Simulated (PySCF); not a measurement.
# C5H15OW (W(O)(CH3)5-): the cost of one run

Method: PBE, W def2-SVP with ECP60, O def2-SVP, C def2-SVP, H def2-SVP; scalar-relativistic core potentials, no spin–orbit coupling; program: PySCF 2.14.0.

3 further runs of the same task are left out: 2 for a known fault of the program, 1 that didn't finish. Runs told in other sessions of the task aren't counted.

## 1. The starting structure

22 atoms, charge -1, spin multiplicity 1.

Bond lengths: W1–O2 1.510 Å, W1–C3 2.052 Å, W1–C7 2.052 Å, W1–C11 2.052 Å, W1–C15 2.052 Å, W1–C19 2.052 Å, C3–H4 1.090 Å, C3–H5 1.090 Å, C3–H6 1.090 Å, C7–H8 1.090 Å, C7–H9 1.090 Å, C7–H10 1.090 Å, C11–H12 1.090 Å, C11–H13 1.090 Å, C11–H14 1.090 Å, C15–H16 1.090 Å, C15–H17 1.090 Å, C15–H18 1.090 Å and more. Angles: O2–W1–C3 81.2°, O2–W1–C7 81.2°, O2–W1–C11 82.6°, O2–W1–C15 135.9°, O2–W1–C19 135.9°, C3–W1–C7 81.2°, C3–W1–C11 135.9°, C3–W1–C15 82.6°, C3–W1–C19 135.9°, C7–W1–C11 135.9°, C7–W1–C15 135.9°, C7–W1–C19 82.6°, C11–W1–C15 81.2°, C11–W1–C19 81.2°, C15–W1–C19 81.2°, W1–C3–H4 109.5°, W1–C3–H5 109.5°, W1–C3–H6 109.5° and more.

As a file:

| atom | x (Å) | y (Å) | z (Å) |
| --- | --- | --- | --- |
| W1 | 0.0000 | 0.0000 | 0.0000 |
| O2 | 1.1341 | 0.0000 | 0.9963 |
| C3 | -0.7708 | 1.3351 | 1.3543 |
| H4 | -1.4652 | 2.0058 | 0.8483 |
| H5 | -1.2968 | 0.7928 | 2.1400 |
| H6 | 0.0402 | 1.9158 | 1.7939 |
| C7 | -0.7708 | -1.3351 | 1.3543 |
| H8 | -1.0045 | -2.2718 | 0.8483 |
| H9 | -0.0382 | -1.5195 | 2.1400 |
| H10 | -1.6792 | -0.9231 | 1.7939 |
| C11 | 1.5416 | 0.0000 | -1.3543 |
| H12 | 1.1594 | 0.2660 | -2.3398 |
| H13 | 2.2942 | 0.7267 | -1.0481 |
| H14 | 1.9901 | -0.9927 | -1.3942 |
| C15 | -0.7708 | 1.3351 | -1.3543 |
| H16 | -0.8101 | 0.8711 | -2.3398 |
| H17 | -1.7764 | 1.6235 | -1.0481 |
| H18 | -0.1354 | 2.2198 | -1.3942 |
| C19 | -0.7708 | -1.3351 | -1.3543 |
| H20 | -0.3494 | -1.1371 | -2.3398 |
| H21 | -0.5178 | -2.3501 | -1.0481 |
| H22 | -1.8547 | -1.2272 | -1.3942 |

Formal oxidation states: W +6.

## 2. SCF at the start, singlet

Input file run.py (the lines that set the calculation):

```python
mol = gto.M(atom='''
W      0.00000     0.00000     0.00000
O      1.13410     0.00000     0.99630
C     -0.77080     1.33510     1.35430
H     -1.46520     2.00580     0.84830
H     -1.29680     0.79280     2.14000
H      0.04020     1.91580     1.79390
C     -0.77080    -1.33510     1.35430
H     -1.00450    -2.27180     0.84830
H     -0.03820    -1.51950     2.14000
H     -1.67920    -0.92310     1.79390
C      1.54160     0.00000    -1.35430
H      1.15940     0.26600    -2.33980
H      2.29420     0.72670    -1.04810
H      1.99010    -0.99270    -1.39420
C     -0.77080     1.33510    -1.35430
H     -0.81010     0.87110    -2.33980
H     -1.77640     1.62350    -1.04810
H     -0.13540     2.21980    -1.39420
C     -0.77080    -1.33510    -1.35430
H     -0.34940    -1.13710    -2.33980
H     -0.51780    -2.35010    -1.04810
H     -1.85470    -1.22720    -1.39420''',
    basis={'W': 'def2-SVP', 'O': 'def2-SVP', 'C': 'def2-SVP', 'H': 'def2-SVP'},
    ecp={'W': 'def2-SVP'},
    charge=-1, spin=0)
mf = dft.RKS(mol, xc='PBE')
mf.grids.atom_grid = (50, 194)
mf = mf.density_fit()  # fitting sets: W def2-universal-JKFIT, O def2-universal-JKFIT, C def2-universal-JKFIT, H def2-universal-JKFIT
mf.conv_tol = 1e-08; mf.max_cycle = 55
mf.kernel(dm0)  # dm0: free metal ions and neutral atoms
```

Started as:

```
> OMP_NUM_THREADS=4 python run.py
```

Q: Estimate wall time and peak memory on 4 threads of Arm Neoverse V1, shared host.

About 9.7 s, with a peak of 1.3 GiB.
